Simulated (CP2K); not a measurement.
# C2F2N2Si (SMILES N#C[Si](F)(F)C#N): GFN1-xTB

Aim: the energy difference between two shapes of C2F2N2Si at GFN1-xTB, from 2 runs. 

The results are computed with CP2K 2026.2.

3 further runs of the same task are left out: 1 that didn't finish, 2 set aside as unsound or not needed.

## 1. Starting point

C2F2N2Si has 7 atoms, charge 0, and is taken as a singlet. As SMILES, `N#C[Si](F)(F)C#N`. Geometry: relaxed at GFN2-xTB.

Bond lengths: N1–C2 1.143 Å, C2–Si3 1.857 Å, Si3–F4 1.587 Å, Si3–F5 1.587 Å, Si3–C6 1.857 Å, C6–N7 1.143 Å. Angles: N1–C2–Si3 179.1°, C2–Si3–F4 110.4°, C2–Si3–F5 110.5°, C2–Si3–C6 110.2°, F4–Si3–F5 104.7°, F4–Si3–C6 110.4°, F5–Si3–C6 110.5°, Si3–C6–N7 179.1°.

## 2. Energy and gradient at GFN1-xTB

calc.inp

```
&global
   project calc
   run_type ENERGY_FORCE
   print_level MEDIUM
&end

&force_eval
   method QUICKSTEP
   &dft
      &qs
         method XTB
         eps_default 1.0E-10
         &xtb
            gfn_type 1
            check_atomic_charges F
         &end
      &end
      &poisson
         periodic NONE
         poisson_solver ANALYTIC
      &end
      &scf
         scf_guess ATOMIC
         eps_scf 1.0E-07
         max_scf 30
         &ot
            minimizer CG
            preconditioner FULL_SINGLE_INVERSE
         &end
         &outer_scf
            eps_scf 1.0E-07
            max_scf 8
         &end
      &end
      &print
         &moments
            periodic F
            reference COM
            max_moment 1
         &end
         &mo_cubes
            nlumo 1
            nhomo -1
            write_cube F
         &end
         &hirshfeld OFF
         &end
      &end
   &end
   &subsys
      &cell
         abc 12.4 14.8 13.4
         periodic NONE
      &end
      &coord
         N      0.564150    -2.126280     1.620800
         C      0.282190    -1.367590     0.814350
         Si    -0.171370    -0.113990    -0.478130
         F     -1.676710    -0.315480    -0.939800
         F      0.687010    -0.337050    -1.794350
         C      0.078340     1.604790     0.178510
         N      0.236380     2.655600     0.598620
      &end
      &topology
         &center_coordinates
         &end
      &end
   &end
   &print
      &forces ON
      &end
   &end
&end
```

Started as:

```sh
OMP_NUM_THREADS=1 cp2k.psmp -i calc.inp > calc.out 2>&1
```

Standard output:

```text
CP2K| version string:                                       CP2K version 2026.2
[...]
 GLOBAL| Method name                                                        CP2K
[...]
 GLOBAL| Run type                                                   ENERGY_FORCE
[...]
                             - Atoms:                                          7
[...]
                             - Spherical basis functions:                     33
[...]
 Number of electrons:                                                         36
[...]
     1 OT CG       0.80E-01    0.0     0.19860865       -22.4585599092 -2.25E+01
[...]
    20 OT CG       0.58E-01    0.0     0.00000007       -22.8257714795 -1.71E-13
  *** SCF run converged in    20 steps ***
[...]
 TB_DIPOLE| Moment [Debye]         -0.07465578      -0.05506701      -0.23399003
 TB_DIPOLE| Derivative [a.u.]       0.00000000       0.00000000       0.00000000
[...]
 ENERGY| Total FORCE_EVAL ( QS ) energy [hartree]            -22.825771479484345
 FORCES| Atomic forces [hartree/bohr]
 FORCES|   Atom     x               y               z               |f|
 FORCES|      1  7.65172367E-03 -1.98590947E-02  2.18295581E-02   3.04870813E-02
 FORCES|      2 -8.58980555E-03  1.99478126E-02 -2.45525656E-02   3.27800010E-02
 FORCES|      3 -3.34316969E-03 -2.07242585E-03 -8.69631771E-03   9.54451016E-03
 FORCES|      4  6.14118096E-03  1.60423436E-03  5.60313783E-03   8.46657103E-03
 FORCES|      5 -1.03765684E-03  1.69736970E-03  8.23481358E-03   8.47171472E-03
 FORCES|      6 -5.17100879E-03 -2.89527320E-02 -1.39716890E-02   3.25608372E-02
 FORCES|      7  4.34873623E-03  2.76348359E-02  1.15530629E-02   3.02666305E-02
 FORCES| Sum    -1.56125113E-16 -1.14491749E-16 -5.03069808E-16
 FORCES| Total atomic force                                       5.39038629E-16
[...]
```

It took 0.76 s on 1 thread of Arm Neoverse N1, shared host; peak memory 0.15 GiB.

## 3. The distorted shape

run.inp

```
&global
   project run
   run_type ENERGY_FORCE
   print_level MEDIUM
&end global

&force_eval
   method Quickstep
   &dft
      &qs
         method XTB
         eps_default 1.0E-10
         &xtb
            gfn_type 1
            check_atomic_charges F
         &end xtb
      &end qs
      &poisson
         periodic NONE
         poisson_solver ANALYTIC
      &end poisson
      &scf
         scf_guess ATOMIC
         eps_scf 1.0E-07
         max_scf 30
         &ot
            minimizer CG
            preconditioner FULL_SINGLE_INVERSE
         &end ot
         &outer_scf
            eps_scf 1.0E-07
            max_scf 8
         &end outer_scf
      &end scf
      ! extra output
      &print
         &moments
            periodic F
            reference COM
            max_moment 1
         &end moments
         &mo_cubes
            nlumo 1
            nhomo -1
            write_cube F
         &end mo_cubes
         &hirshfeld OFF
         &end hirshfeld
      &end print
   &end dft
   ! structure
   &subsys
      &cell
         abc 12.5 14.8 13.4
         periodic NONE
      &end cell
      &coord
         N      0.590295    -2.141784     1.525109
         C      0.441889    -1.406777     0.744800
         Si    -0.204207    -0.151141    -0.519750
         F     -1.749708    -0.272023    -1.021821
         F      0.738925    -0.251011    -1.865527
         C      0.106253     1.594281     0.214722
         N      0.163079     2.682669     0.573833
      &end coord
      &topology
         &center_coordinates
         &end center_coordinates
      &end topology
   &end subsys
   ! extra output
   &print
      &forces ON
      &end forces
   &end print
&end force_eval
```

Started as:

```sh
OMP_NUM_THREADS=1 cp2k.psmp run.inp > run.out
```

Standard output:

```text
CP2K| version string:                                       CP2K version 2026.2
[...]
 GLOBAL| Method name                                                        CP2K
[...]
 GLOBAL| Run type                                                   ENERGY_FORCE
[...]
                             - Atoms:                                          7
[...]
                             - Spherical basis functions:                     33
[...]
 Number of electrons:                                                         36
[...]
     1 OT CG       0.80E-01    0.0     0.19916905       -22.4417545228 -2.24E+01
[...]
    24 OT CG       0.53E-01    0.0     0.00000007       -22.8024870628 -1.21E-13
  *** SCF run converged in    24 steps ***
[...]
 TB_DIPOLE| Moment [Debye]         -0.02119927      -0.44862645       0.01318066
 TB_DIPOLE| Derivative [a.u.]       0.00000000       0.00000000       0.00000000
[...]
 ENERGY| Total FORCE_EVAL ( QS ) energy [hartree]            -22.802487062761578
 FORCES| Atomic forces [hartree/bohr]
 FORCES|   Atom     x               y               z               |f|
 FORCES|      1  3.68405235E-02 -1.49718114E-01  1.60228908E-01   2.22364658E-01
 FORCES|      2 -4.95958695E-02  1.53163068E-01 -1.69853815E-01   2.34027763E-01
 FORCES|      3  9.79497234E-03  1.23845089E-02 -2.12566056E-02   2.64794415E-02
 FORCES|      4  3.13437367E-02 -8.67070362E-05  1.39942694E-02   3.43260386E-02
 FORCES|      5 -1.99876832E-02  9.52498258E-04  2.75137387E-02   3.40208841E-02
 FORCES|      6 -1.22267662E-02 -3.08642914E-02 -1.77828064E-02   3.76606758E-02
 FORCES|      7  3.83108644E-03  1.41690380E-02  7.15631055E-03   1.63294716E-02
 FORCES| Sum    -4.90059382E-17  9.43689571E-16 -8.76035355E-17
 FORCES| Total atomic force                                       9.49013155E-16
[...]
```

Run time: 0.82 s. Hardware: 1 thread of Arm Neoverse N1, shared host; peak memory 0.15 GiB.

## 4. Results

At GFN1-xTB:

| quantity | value |
| --- | --- |
| first shape: total energy | -22.82577 Eh |
| first shape: dipole moment (from atomic charges alone) | 0.25 D |
| first shape: HOMO energy | -13.11 eV |
| first shape: dispersion energy | -6.77 kJ/mol |
| first shape: largest force on an atom | 1.686 eV/Å |
| distorted shape: total energy | -22.80249 Eh |
| distorted shape: dipole moment (from atomic charges alone) | 0.45 D |
| distorted shape: HOMO energy | -12.97 eV |
| distorted shape: dispersion energy | -6.73 kJ/mol |
| distorted shape: largest force on an atom | 12.034 eV/Å |
| energy change with the atoms displaced | 0.634 eV |

In words: With the atoms displaced the energy rises by 0.63 eV (14.6 kcal/mol). The first shape isn't relaxed at this level, so the change isn't measured from a minimum. The largest force (first shape) is 1.69 eV/Å: the shape isn't a stationary point for this species at this level. The dipole (first shape) comes from point charges on the atoms alone, without atomic dipoles, so it is partial. The dipole (distorted shape) comes from point charges on the atoms alone, without atomic dipoles, so it is partial.
